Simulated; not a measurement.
# As: a trial structure relaxed, part 3 of 3

The task: take a trial cell of As to zero force and stress.

DFT PBE+D3(BJ), scalar-relativistic, plane waves, PAW. Earlier steps stand in the parts before.

## Step 4: Relaxation on the finer mesh

The end of the coarse run is the new start.

Input file input.yaml:

```yaml
crystal:
  lattice:
    - [3.5939726659, -2.76e-07, 0.0]
    - [-1.7969860939, 3.1124717671, 0.0]
    - [0.0, 0.0, 35.3725712]
  atoms:
    - { symbol: As, position: [0.6666666667, 0.3333333333, 0.2413810023] }
    - { symbol: As, position: [0.3333333333, 0.6666666667, 0.2020913031] }
    - { symbol: As, position: [0.3333333333, 0.6666666667, 0.3240288427] }
    - { symbol: As, position: [0.6666666667, 0.3333333333, 0.3633185419] }
  periodic: [true, true, false]
basis:
  ecutwfc: 420
kpoints:
  mp_grid: { grid: [9, 9, 1] }
hamiltonian:
  xc: pbe
  dispersion: d3bj
scf:
  occupations: { method: gaussian, width: 0.02 }
output:
  forces: true
  stress: true
  eigenvalues: true
relax:
  adjacent_minimum: "off"
  f_tol: 0.01
  max_steps: 80
  cell: { stress_2d_tol: 0.02 }
```

The run is started by

```
dft run input.yaml --threads 1 --pin off --max-ram 2048MiB --backend cpu --events-out ev --progress --plain --runs-dir out
```

Output:

```text
Warning: RAYON_NUM_THREADS=1 ignored (pool sized by the plan → 1); use --threads N
Engine: dft, aarch64-unknown-linux-gnu
Pseudopotentials: kind: paw
Pseudopotential: As, paw, valence charge 15, recommended cutoff 420 eV (normal), As.paw
Functional definition: PBE
  parameter kappa = 0.804
  parameter beta = 0.06672455060314922
  exchange = pbe_x(kappa = kappa, mu = beta*pi^2/3)
  correlation = pbe_c(beta = beta)
Crystal: 4 atoms, lattice volume = 395.682 Å³
Basis set: ecut = 420 eV, 7607 PW (Γ), exchange–correlation on 50×50×480 points (8 copies of the dense FFT grid, shifted against one another)
Bands: 36, of which v1, the nominal top of the filled ones, is band 30 counted from 1 (29 counted from 0)
Symmetry: 12 space group operations
Space group: P-3m1 (ITA 164), of the structure as read, at distance tolerance 7.3e-5 Å
k-points: 12 of 81
Non-local potential: As, projectors of the file, l = 0: 2, l = 1: 2, l = 2: 3, l = 3: 1
PAW form: soft (Blöchl's): semilocal exchange-correlation on the pseudo side does not see the compensation charge
PAW one-centre angular grid: As, 590 points (default); XC on 64 Gauss nodes
Initial density: superposition of atomic densities (neutral atoms: chi_scale 0, normalization atom), corrected by the library's trained network
Initial wavefunctions: pseudopotential atomic-orbital guess
Functional: x = pbe(κ = 0.804, μ = 0.2195149727645171), c = pbe(β = 0.06672455060314922)
SCF iter   1: F=—  HF=-19425.618842 eV  |F-HF|=—  |Δ(HF+E_count)|=         —  Δρ=8.23e-4  dr2=6.98e-3  ethr=1.77e-3  ⟨swp⟩=12.2  Hψ=2307  notcnv=0  defer=1
preconditioner: auto → Resta (q_TF=auto, 1.992 Å⁻¹)  ε∞=1.9  [insulator: Δε(μ)=0.631 eV  Ē_g=8.852 eV  σ=0.020 eV  W_gap=1.00  n_scr=22 (ndim 8)  ℏωp=8.3 eV  f_vac=0.733  D(μ)=0.00/eV (n_scr^D=0)  ε∞_Penn≈1.9  vacuum switching on, ρ_ref=5.7e-3 e/Å³]
SCF iter   2: F=—  HF=-19425.616286 eV  |F-HF|=—  |Δ(HF+E_count)|=   2.56e-3  Δρ=6.47e-4  dr2=5.17e-3  ethr=1.16e-5  ⟨swp⟩=3.6  Hψ=1116  notcnv=0  defer=22
SCF iter   3: F=—  HF=-19425.616055 eV  |F-HF|=—  |Δ(HF+E_count)|=   2.31e-4  Δρ=3.42e-4  dr2=2.09e-3  ethr=8.61e-6  ⟨swp⟩=2.8  Hψ=564  notcnv=0  defer=22
SCF iter   4: F=—  HF=-19425.616044 eV  |F-HF|=—  |Δ(HF+E_count)|=   1.06e-5  Δρ=1.49e-4  dr2=2.29e-4  ethr=3.48e-6  ⟨swp⟩=2.2  Hψ=497  notcnv=0  defer=22
SCF iter   5: F=—  HF=-19425.616077 eV  |F-HF|=—  |Δ(HF+E_count)|=   3.29e-5  Δρ=5.89e-5  dr2=2.65e-5  ethr=3.81e-7  ⟨swp⟩=2.6  Hψ=542  notcnv=0  defer=22
SCF iter   6: F=—  HF=-19425.616113 eV  |F-HF|=—  |Δ(HF+E_count)|=   3.57e-5  Δρ=1.57e-5  dr2=1.66e-6  ethr=4.42e-8  ⟨swp⟩=3.0  Hψ=827  notcnv=0  defer=22
SCF iter   7: F=—  HF=-19425.616112 eV  |F-HF|=—  |Δ(HF+E_count)|=   9.20e-7  Δρ=5.46e-6  dr2=1.43e-7  ethr=2.77e-9  ⟨swp⟩=3.0  Hψ=877  notcnv=0  defer=22
SCF iter   8: F=-19425.616111 eV  HF=-19425.616112 eV  |F-HF|=2.26e-8  |Δ(HF+E_count)|=   1.01e-7  Δρ=1.24e-6  dr2=2.05e-8  ethr=1.67e-10  ⟨swp⟩=13.5  Hψ=2442  notcnv=0
SCF 1 converged in 8 iterations: F = -19425.616111 eV  dr2 = 2.05e-8
relax step   1: F+E_penalty+E_count = -19425.61611148 eV  Δ(F+E_penalty+E_count) = +0.000e0 eV  max|allowed force component| = 2.130e-2 eV/Å  Δτ_max = 0.0000 Å  P = -0.356 N/m  Ω = 395.682 Å³  fix = [c, alpha, beta]  reactions: c -0.000 N/m  (8 SCF iters, dr2 threshold 1.00e-7 eV, accepted)
Crystal: 4 atoms, lattice volume = 392.847 Å³
Basis set: ecut = 420 eV, 7517 PW (Γ), exchange–correlation on 50×50×480 points (8 copies of the dense FFT grid, shifted against one another)
Initial density: handed on by an earlier stage of this run
Initial wavefunctions: those handed on with the density
iter 1 solved again at ethr=7.30e-5 eV; its pass at ethr=3.10e-3 eV (dr2=4.38e-2 eV) is discarded
SCF iter   1: F=—  HF=-19425.603770 eV  |F-HF|=—  |Δ(HF+E_count)|=         —  Δρ=5.36e-3  dr2=4.41e-2  ethr=7.30e-5  ⟨swp⟩=2.2  Hψ=2340  notcnv=0
preconditioner: auto → Resta (q_TF=auto, 1.995 Å⁻¹)  ε∞=1.9  [insulator: Δε(μ)=0.933 eV  Ē_g=8.827 eV  σ=0.020 eV  W_gap=1.00  n_scr=22 (ndim 8)  ℏωp=8.4 eV  f_vac=0.723  D(μ)=0.00/eV (n_scr^D=0)  ε∞_Penn≈1.9  vacuum switching on, ρ_ref=5.7e-3 e/Å³]
SCF iter   2: F=—  HF=-19425.607887 eV  |F-HF|=—  |Δ(HF+E_count)|=   4.12e-3  Δρ=2.76e-3  dr2=1.67e-2  ethr=7.30e-5  ⟨swp⟩=3.0  Hψ=636  notcnv=0
SCF iter   3: F=—  HF=-19425.612460 eV  |F-HF|=—  |Δ(HF+E_count)|=   4.57e-3  Δρ=1.51e-3  dr2=3.15e-2  ethr=2.78e-5  ⟨swp⟩=4.0  Hψ=766  notcnv=0
SCF iter   4: F=—  HF=-19425.609814 eV  |F-HF|=—  |Δ(HF+E_count)|=   2.65e-3  Δρ=1.76e-4  dr2=1.44e-4  ethr=2.78e-5  ⟨swp⟩=3.0  Hψ=664  notcnv=0
SCF iter   5: F=—  HF=-19425.609775 eV  |F-HF|=—  |Δ(HF+E_count)|=   3.91e-5  Δρ=6.52e-5  dr2=2.51e-5  ethr=2.41e-7  ⟨swp⟩=3.4  Hψ=897  notcnv=0
SCF iter   6: F=—  HF=-19425.609801 eV  |F-HF|=—  |Δ(HF+E_count)|=   2.64e-5  Δρ=1.71e-5  dr2=1.47e-6  ethr=4.18e-8  ⟨swp⟩=3.8  Hψ=898  notcnv=0
iter 7 did not close the SCF: its close was put off until two iterations running show no level that it waits for move by more than its bar (scf_convergence_deferred on its scf_iter line)
SCF iter   7: F=-19425.609803 eV  HF=-19425.609803 eV  |F-HF|=7.98e-8  |Δ(HF+E_count)|=   1.39e-6  Δρ=3.40e-6  dr2=5.32e-8  ethr=2.14e-10  ⟨swp⟩=6.3  Hψ=2540  notcnv=0
SCF iter   8: F=-19425.609803 eV  HF=-19425.609803 eV  |F-HF|=3.35e-10  |Δ(HF+E_count)|=   9.58e-8  Δρ=5.86e-7  dr2=1.71e-9  ethr=8.87e-11  ⟨swp⟩=2.9  Hψ=1462  notcnv=0
SCF 2 converged in 8 iterations: F = -19425.609803 eV  dr2 = 1.71e-9
relax step   2: F+E_penalty+E_count = -19425.60980291 eV  Δ(F+E_penalty+E_count) = +6.309e-3 eV  max|allowed force component| = 7.551e-2 eV/Å  Δτ_max = 0.1453 Å  P = -0.265 N/m  Ω = 392.847 Å³  energy of the carried Pulay correction = +8.722e-5 eV  fix = [c, alpha, beta]  (8 SCF iters, dr2 threshold 1.28e-7 eV, rejected (line search))
Crystal: 4 atoms, lattice volume = 392.060 Å³
iter 1 solved again at ethr=3.60e-5 eV; its pass at ethr=3.10e-3 eV (dr2=2.16e-2 eV) is discarded
SCF iter   1: F=—  HF=-19425.614937 eV  |F-HF|=—  |Δ(HF+E_count)|=         —  Δρ=3.76e-3  dr2=2.19e-2  ethr=3.60e-5  ⟨swp⟩=2.6  Hψ=2298  notcnv=0
preconditioner: auto → Resta (q_TF=auto, 1.995 Å⁻¹)  ε∞=1.9  [insulator: Δε(μ)=0.739 eV  Ē_g=8.867 eV  σ=0.020 eV  W_gap=1.00  n_scr=22 (ndim 8)  ℏωp=8.4 eV  f_vac=0.731  D(μ)=0.00/eV (n_scr^D=0)  ε∞_Penn≈1.9  vacuum switching on, ρ_ref=5.7e-3 e/Å³]
SCF iter   2: F=—  HF=-19425.617064 eV  |F-HF|=—  |Δ(HF+E_count)|=   2.13e-3  Δρ=1.94e-3  dr2=9.10e-3  ethr=3.60e-5  ⟨swp⟩=3.0  Hψ=623  notcnv=0
SCF iter   3: F=—  HF=-19425.619250 eV  |F-HF|=—  |Δ(HF+E_count)|=   2.19e-3  Δρ=1.12e-3  dr2=1.64e-2  ethr=1.52e-5  ⟨swp⟩=3.2  Hψ=718  notcnv=0
SCF iter   4: F=—  HF=-19425.617876 eV  |F-HF|=—  |Δ(HF+E_count)|=   1.37e-3  Δρ=1.31e-4  dr2=6.93e-5  ethr=1.52e-5  ⟨swp⟩=2.9  Hψ=632  notcnv=0
SCF iter   5: F=—  HF=-19425.617856 eV  |F-HF|=—  |Δ(HF+E_count)|=   2.04e-5  Δρ=4.59e-5  dr2=1.44e-5  ethr=1.15e-7  ⟨swp⟩=3.6  Hψ=863  notcnv=0
SCF iter   6: F=—  HF=-19425.617856 eV  |F-HF|=—  |Δ(HF+E_count)|=   4.94e-7  Δρ=1.06e-5  dr2=5.48e-7  ethr=2.41e-8  ⟨swp⟩=3.6  Hψ=900  notcnv=0
SCF iter   7: F=—  HF=-19425.617878 eV  |F-HF|=—  |Δ(HF+E_count)|=   2.15e-5  Δρ=1.87e-6  dr2=1.79e-8  ethr=9.14e-10  ⟨swp⟩=3.0  Hψ=867  notcnv=0
SCF iter   8: F=—  HF=-19425.617878 eV  |F-HF|=—  |Δ(HF+E_count)|=   1.26e-8  Δρ=5.62e-7  dr2=1.32e-9  ethr=2.98e-11  ⟨swp⟩=3.0  Hψ=920  notcnv=0
SCF iter   9: F=—  HF=-19425.617878 eV  |F-HF|=—  |Δ(HF+E_count)|=  5.46e-10  Δρ=1.99e-7  dr2=1.96e-10  ethr=2.20e-12  ⟨swp⟩=3.0  Hψ=909  notcnv=0
SCF iter  10: F=—  HF=-19425.617878 eV  |F-HF|=—  |Δ(HF+E_count)|=  3.20e-10  Δρ=4.72e-8  dr2=2.02e-11  ethr=1.00e-12  ⟨swp⟩=2.9  Hψ=849  notcnv=0
SCF iter  11: F=-19425.617878 eV  HF=-19425.617878 eV  |F-HF|=9.46e-11  |Δ(HF+E_count)|=  2.18e-11  Δρ=1.17e-8  dr2=1.14e-12  ethr=1.00e-12  ⟨swp⟩=9.3  Hψ=2388  notcnv=0
SCF 3 converged in 11 iterations: F = -19425.617878 eV  dr2 = 1.14e-12
relax step   3: F+E_penalty+E_count = -19425.61787753 eV  Δ(F+E_penalty+E_count) = -1.766e-3 eV  max|allowed force component| = 3.677e-2 eV/Å  Δτ_max = 0.0480 Å  P = +0.056 N/m  Ω = 392.060 Å³  energy of the carried Pulay correction = +1.115e-4 eV  fix = [c, alpha, beta]  reactions: c +0.000 N/m  (11 SCF iters, accepted)
[... 10 lines left out ...]
relax step   4: F+E_penalty+E_count = -19425.61714755 eV  Δ(F+E_penalty+E_count) = +7.300e-4 eV  max|allowed force component| = 1.099e-1 eV/Å  Δτ_max = 0.0092 Å  P = +0.204 N/m  Ω = 392.429 Å³  energy of the carried Pulay correction = +1.001e-4 eV  fix = [c, alpha, beta]  (6 SCF iters, dr2 threshold 8.45e-8 eV, rejected (line search))
[... 13 lines left out ...]
relax step   5: F+E_penalty+E_count = -19425.61804126 eV  Δ(F+E_penalty+E_count) = -1.637e-4 eV  max|allowed force component| = 3.590e-3 eV/Å  Δτ_max = 0.0045 Å  P = +0.042 N/m  Ω = 392.472 Å³  energy of the carried Pulay correction = +9.880e-5 eV  fix = [c, alpha, beta]  reactions: c +0.000 N/m  (9 SCF iters, accepted)
[... 10 lines left out ...]
relax step   6: F+E_penalty+E_count = -19425.61807501 eV  Δ(F+E_penalty+E_count) = -3.375e-5 eV  max|allowed force component| = 6.617e-4 eV/Å  Δτ_max = 0.0067 Å  P = +0.006 N/m  Ω = 392.802 Å³  energy of the carried Pulay correction = +8.859e-5 eV  fix = [c, alpha, beta]  reactions: c +0.000 N/m  (6 SCF iters, dr2 threshold 1.80e-9 eV, accepted)
Basis set: ecut = 420 eV, 7517 PW (Γ), exchange–correlation on 48×48×480 points (8 copies of the dense FFT grid, shifted against one another)
Initial wavefunctions: pseudopotential atomic-orbital guess (no wavefunctions were taken with the density)
iter 1 solved again at ethr=1.10e-7 eV; its pass at ethr=3.10e-3 eV (dr2=6.62e-5 eV) is discarded
SCF iter   1: F=—  HF=-19425.618002 eV  |F-HF|=—  |Δ(HF+E_count)|=         —  Δρ=2.84e-6  dr2=1.33e-8  ethr=1.10e-7  ⟨swp⟩=5.8  Hψ=3946  notcnv=0
eigensolver tolerance schedule: the retry pair's looser diagonalisation over-reported the residual by 4986.44 of it (diagonalisation noise at 0.22 of the residual, at the tolerance the schedule requests for it); recorded, not acted on — ethr = c·dr2/N_el stays at c = 1.0e-1
SCF iter   2: F=—  HF=-19425.617985 eV  |F-HF|=—  |Δ(HF+E_count)|=   1.76e-5  Δρ=1.48e-6  dr2=4.17e-9  ethr=2.21e-11  ⟨swp⟩=4.7  Hψ=1292  notcnv=0
SCF iter   3: F=—  HF=-19425.617985 eV  |F-HF|=—  |Δ(HF+E_count)|=   2.95e-9  Δρ=6.24e-7  dr2=4.12e-9  ethr=6.95e-12  ⟨swp⟩=3.8  Hψ=911  notcnv=0
SCF iter   4: F=—  HF=-19425.617985 eV  |F-HF|=—  |Δ(HF+E_count)|=  2.62e-10  Δρ=4.15e-7  dr2=3.07e-9  ethr=6.86e-12  ⟨swp⟩=2.1  Hψ=490  notcnv=0
SCF iter   5: F=—  HF=-19425.617985 eV  |F-HF|=—  |Δ(HF+E_count)|=  2.33e-10  Δρ=1.79e-7  dr2=4.28e-10  ethr=5.12e-12  ⟨swp⟩=2.0  Hψ=498  notcnv=0
SCF iter   6: F=—  HF=-19425.617985 eV  |F-HF|=—  |Δ(HF+E_count)|=  6.55e-11  Δρ=5.21e-8  dr2=3.45e-11  ethr=1.00e-12  ⟨swp⟩=2.0  Hψ=541  notcnv=0
SCF iter   7: F=-19425.617985 eV  HF=-19425.617985 eV  |F-HF|=1.53e-10  |Δ(HF+E_count)|=  2.18e-11  Δρ=5.91e-9  dr2=2.75e-13  ethr=1.00e-12  ⟨swp⟩=8.5  Hψ=2550  notcnv=0
SCF 7 converged in 7 iterations: F = -19425.617985 eV  dr2 = 2.75e-13
relax step   7: F+E_penalty+E_count = -19425.61798453 eV  Δ(F+E_penalty+E_count) = +9.048e-5 eV  max|allowed force component| = 6.700e-4 eV/Å  Δτ_max = 0.0000 Å  P = +0.005 N/m  Ω = 392.802 Å³  fix = [c, alpha, beta]  reactions: c +0.000 N/m  stress off target by 5.48e-3 N/m on what of the cell is left free  SCF on the basis re-selected at this cell (its energy is not comparable with the rows above)  (7 SCF iters)
basis re-selected at this cell: Δ(F+E_penalty+E_count) = +9.048e-5 eV, ΔP = -0.001 N/m vs the last step (what re-selecting the basis moved, of the pressure what is left beyond the Pulay correction that the steps carried, after the strain that the cell walked since its last selection, with what the two solves' SCF thresholds leave and, on support functions, any second-order correction that the steps lacked; it is no measure of the basis error at this ecutwfc). The dense FFT grid was sized anew with the basis: this SCF ran on 24×24×240 points, the steps before it on 25×25×240, so part of this shift can come from that change (see relax.cell in the input reference). This SCF's stress stands 5.48e-3 N/m from its target on what of the cell is left free (relax.cell.stress_2d_tol is 2.00e-2 N/m) and its largest allowed force component is 6.70e-4 eV/Å (relax.f_tol is 1.00e-2 eV/Å): within both
SCF converged after 7 iterations
Free energy (F): -19425.617985 eV
Harris-Foulkes:  -19425.617985 eV  (|F-HF|=1.53e-10)
Internal energy: -19425.617985 eV  (E = F + TS)
E sigma→0 (E₀):  -19425.617985 eV
Fermi energy:    -4.491209 eV
--- Per-component energies (eV) ---
  E_band       = -1830.916548
  E_kinetic    = 409.333111
  E_local      = -187876.698881  (includes V_loc(G=0)·N_el)
  E_nonlocal   = -2682.955046
  E_hartree    = 93851.350886
  E_xc         = -316.100464
  E_vxc        = -315.559147  (∫ρ·V_xc dr)
  E_paw        = -7338.189095  (= ΣΔE_a)
  E_vpaw       = 932.261716  (= ΣTr[D̂ρ^β])
  E_aug_tail   = 0.000027  (compensation charges beyond the density's cutoff)
  E_ewald      = 84528.769963
  E_disp       = -1.128485  (pairwise vdW)
  E_smearing   = -0.000000  (= −TS)
  E_closure    = 0.000000  (closes the sum)
  Σ components = -19425.617985   (vs F -19425.617985, Δ=0.00e0)
--- Forces (eV/Å), atoms counted from 1 ---
  atom   1  As     0.00000000     0.00000000     0.00046426
  atom   2  As    -0.00000000     0.00000000    -0.00066998
  atom   3  As    -0.00000000    -0.00000000    -0.00046426
  atom   4  As     0.00000000     0.00000000     0.00066998
  max |Σ_I F_I| component: 1.16e-18 eV/Å
--- 2D stress c σ (N/m, compression-positive) ---
        0.005483       0.000000      -0.000000
        0.000000       0.005483       0.000000
       -0.000000       0.000000       0.000000
  P = ½ c Tr σ = 0.0055 N/m
--- Band table (eV; the first three rows and the last of 12) ---
  k-point 0: bands = ["-40.5339", "-40.5339", "-40.5337", "-40.5337", "-40.4943", "-40.4943", "-40.4936", "-40.4936", "-40.4515", "-40.4513", "-40.4148", "-40.4148", "-40.4143", "-40.4143", "-40.3760", "-40.3757", "-40.3620", "-40.3620", "-40.3619", "-40.3619", "-19.0517", "-18.8740", "-13.1205", "-12.1791", "-6.7308", "-5.4060", "-5.4060", "-5.2782", "-5.2782", "-5.0228", "-3.4226", "-2.6139", "-1.8570", "-1.8570", "-1.8259", "-1.8259"]
  k-point 1: bands = ["-40.5335", "-40.5333", "-40.5305", "-40.5302", "-40.4934", "-40.4927", "-40.4918", "-40.4910", "-40.4508", "-40.4507", "-40.4164", "-40.4159", "-40.4150", "-40.4146", "-40.3771", "-40.3769", "-40.3657", "-40.3655", "-40.3622", "-40.3621", "-18.8843", "-18.7073", "-13.0584", "-12.1904", "-6.9720", "-6.7176", "-6.3636", "-5.7661", "-5.6254", "-4.8507", "-2.7905", "-2.4617", "-1.8296", "-1.5672", "-1.4241", "-1.3386"]
  k-point 2: bands = ["-40.5324", "-40.5322", "-40.5213", "-40.5210", "-40.4903", "-40.4897", "-40.4850", "-40.4842", "-40.4490", "-40.4487", "-40.4210", "-40.4205", "-40.4163", "-40.4162", "-40.3823", "-40.3821", "-40.3735", "-40.3732", "-40.3630", "-40.3627", "-18.3911", "-18.2170", "-12.9999", "-12.4127", "-8.5965", "-8.1958", "-6.4380", "-6.2814", "-6.2476", "-5.2378", "-3.6522", "-3.0049", "-1.2213 (-1.2213°)", "-1.2075 (-1.2075°)", "-0.7961", "-0.4030"]
  k-point 11: bands = ["-40.5315", "-40.5311", "-40.4897", "-40.4897", "-40.4726", "-40.4713", "-40.4596", "-40.4596", "-40.4553", "-40.4553", "-40.4353", "-40.4353", "-40.4314", "-40.4314", "-40.4018", "-40.4018", "-40.3839", "-40.3839", "-40.3665", "-40.3659", "-15.4091", "-15.4091", "-15.2825", "-15.2825", "-9.9273", "-9.7016", "-7.9194", "-7.9194", "-7.0030", "-7.0030", "-4.0314", "-2.8658", "-1.4350", "-1.4350", "0.1696", "0.1696"]
  ° read free of the cell's end (the report's vacuum.weakly_bound_levels)
--- Relaxed structure (6 steps of the walk, 4 accepted, 1 SCFs on fresh bases) ---
  F+E_penalty+E_count = -19425.61798453 eV   max|allowed force component| = 6.700e-4 eV/Å   (the final SCF, on the basis selected at the relaxed cell)
  cell:  # Å, volume = 392.8022 Å³
    - [3.5808680682186336, -2.7500915415451197e-7, 7.558675494405321e-85]
    - [-1.7904337959444026, 3.1011228521824217, -1.436698754015264e-82]
    - [7.439268939889472e-84, -1.6284821239518326e-81, 35.3725712]
  atoms:
    - { symbol: As, position: [0.6666666666666666, 0.33333333333333337, 0.2404745925892197] }
    - { symbol: As, position: [0.3333333333333333, 0.6666666666666667, 0.2010525463845036] }
    - { symbol: As, position: [0.3333333333333333, 0.6666666666666667, 0.3249352524107803] }
    - { symbol: As, position: [0.6666666666666666, 0.33333333333333337, 0.3643572986154964] }
```

It took 1.7 min on 1 thread of Arm Neoverse V1, shared host; peak memory 0.57 GiB.

The steps of the relaxation:

```
step  energy from step 1 (eV/cell)  largest force component (eV/Å)  area (Å²)
   1                        0.0000                          0.0213     11.186
   2                        0.0063                          0.0755     11.106
   3                       -0.0018                          0.0368     11.084
   4                       -0.0010                          0.1099     11.094
   5                       -0.0019                          0.0036     11.095
   6                       -0.0020                          0.0007     11.105
   7                       -0.0019                          0.0007     11.105
```

Step 1 is the start. The plane-wave basis is chosen anew at step 7, where the geometry repeats and the energy can jump. Not accepted: steps 2, 4.

|  | before | after |
| --- | --- | --- |
| a (Å) | 3.594 | 3.581 |
| b (Å) | 3.594 | 3.581 |
| γ (°) | 120.0 | 120.0 |
| area (Å²/atom) | 2.80 | 2.78 |
| thickness between outermost nuclei (Å) | 5.70 | 5.78 |
| shortest distance (Å) | 2.497 | 2.494 |
| layer group | p-3m1 (No. 72) | p-3m1 (No. 72) |

## Step 5: Changing settings: n_extra_bands 16, dr2_threshold 1.0e-08

Input file input.yaml:

```yaml
crystal:
  lattice:
    - [3.5808680682, -2.75e-07, 0.0]
    - [-1.7904337959, 3.1011228522, 0.0]
    - [0.0, 0.0, 35.3725712]
  atoms:
    - { symbol: As, position: [0.6666666667, 0.3333333333, 0.2404745926] }
    - { symbol: As, position: [0.3333333333, 0.6666666667, 0.2010525464] }
    - { symbol: As, position: [0.3333333333, 0.6666666667, 0.3249352524] }
    - { symbol: As, position: [0.6666666667, 0.3333333333, 0.3643572986] }
  periodic: [true, true, false]
basis:
  ecutwfc: 420
kpoints:
  mp_grid: { grid: [9, 9, 1] }
hamiltonian:
  xc: pbe
  dispersion: d3bj
scf:
  occupations: { method: gaussian, width: 0.02 }
  n_extra_bands: 16
  convergence: { dr2_threshold: 1.0e-08 }
output:
  forces: true
  eigenvalues: true
  stress: true
```

The run is started by

```
dft run input.yaml --threads 1 --pin off --max-ram 2048MiB --backend cpu --events-out ev --progress --plain --runs-dir out
```

Output (excerpt; [...] marks lines left out):

```text
Warning: output.stress: scf.convergence.dr2_threshold = 1e-8 eV is looser than the 4e-10 eV advised for a printed stress (1e-10 eV for each atom of the cell: 4). What an SCF threshold leaves in a stress goes as its square root, and in the free energy as the threshold itself, and one [...]
Warning: RAYON_NUM_THREADS=1 ignored (pool sized by the plan → 1); use --threads N
scf.n_extra_bands = 16 over 30 filled bands (N_el = 60.0): the run solves 46 bands
[...]
Pseudopotentials: kind: paw
Pseudopotential: As, paw, valence charge 15, recommended cutoff 420 eV (normal), As.paw
Functional definition: PBE
[...]
E sigma→0 (E₀):  -19425.617985 eV
Fermi energy:    -4.491218 eV
[...]
--- Forces (eV/Å), atoms counted from 1 ---
  atom   1  As     0.00000000     0.00000000     0.00046204
  atom   2  As    -0.00000000     0.00000000    -0.00066855
  atom   3  As    -0.00000000     0.00000000    -0.00046204
  atom   4  As     0.00000000    -0.00000000     0.00066855
[...]
--- 2D stress c σ (N/m, compression-positive) ---
        0.005473       0.000000       0.000000
        0.000000       0.005473       0.000000
        0.000000       0.000000       0.000000
  P = ½ c Tr σ = 0.0055 N/m
--- Band table (eV; the first three rows and the last of 12) ---
[...]
  ° read free of the cell's end (the report's vacuum.weakly_bound_levels)
```

Wall time 17 s (1 thread of Arm Neoverse V1, shared host); peak memory 0.57 GiB.

| run | ending | energy change | gap (eV) | force (eV/Å) | cycles | time |
| --- | --- | --- | --- | --- | --- | --- |
| step 4 | converged | 0 | 0.72 | 0.00 | - | 1.7 min |
| variant | converged | 0.0 meV/atom | 0.72 | 0.00 | 9 | 17 s |

The changed band count and convergence setting doesn't alter the result here (within 0.5 meV/atom).

## Step 6: Summary of results

This closing draws on all 3 parts. Changes of volume or cell count from the first structure of part 1.

| quantity | value |
| --- | --- |
| symmetry at the end (tolerance 0.02 Å) | layer group p-3m1 (No. 72) |
| relaxed cell | a = 3.581 Å, b = 3.581 Å, γ = 120.0° |
| area | 2.78 Å²/atom |
| thickness between outermost nuclei | 5.78 Å |
| energy over the standard state | +0.15 eV/atom |
| gap on the mesh | 0.72 eV |

**Reading.** The layer group p-3m1 (No. 72) is kept, and the area per atom shrinks by 9.3 % from the first guess. It lies above the element's standard state, so it is metastable at best. No finished test with a distortion of lower symmetry is shown, so the end may be a saddle point.
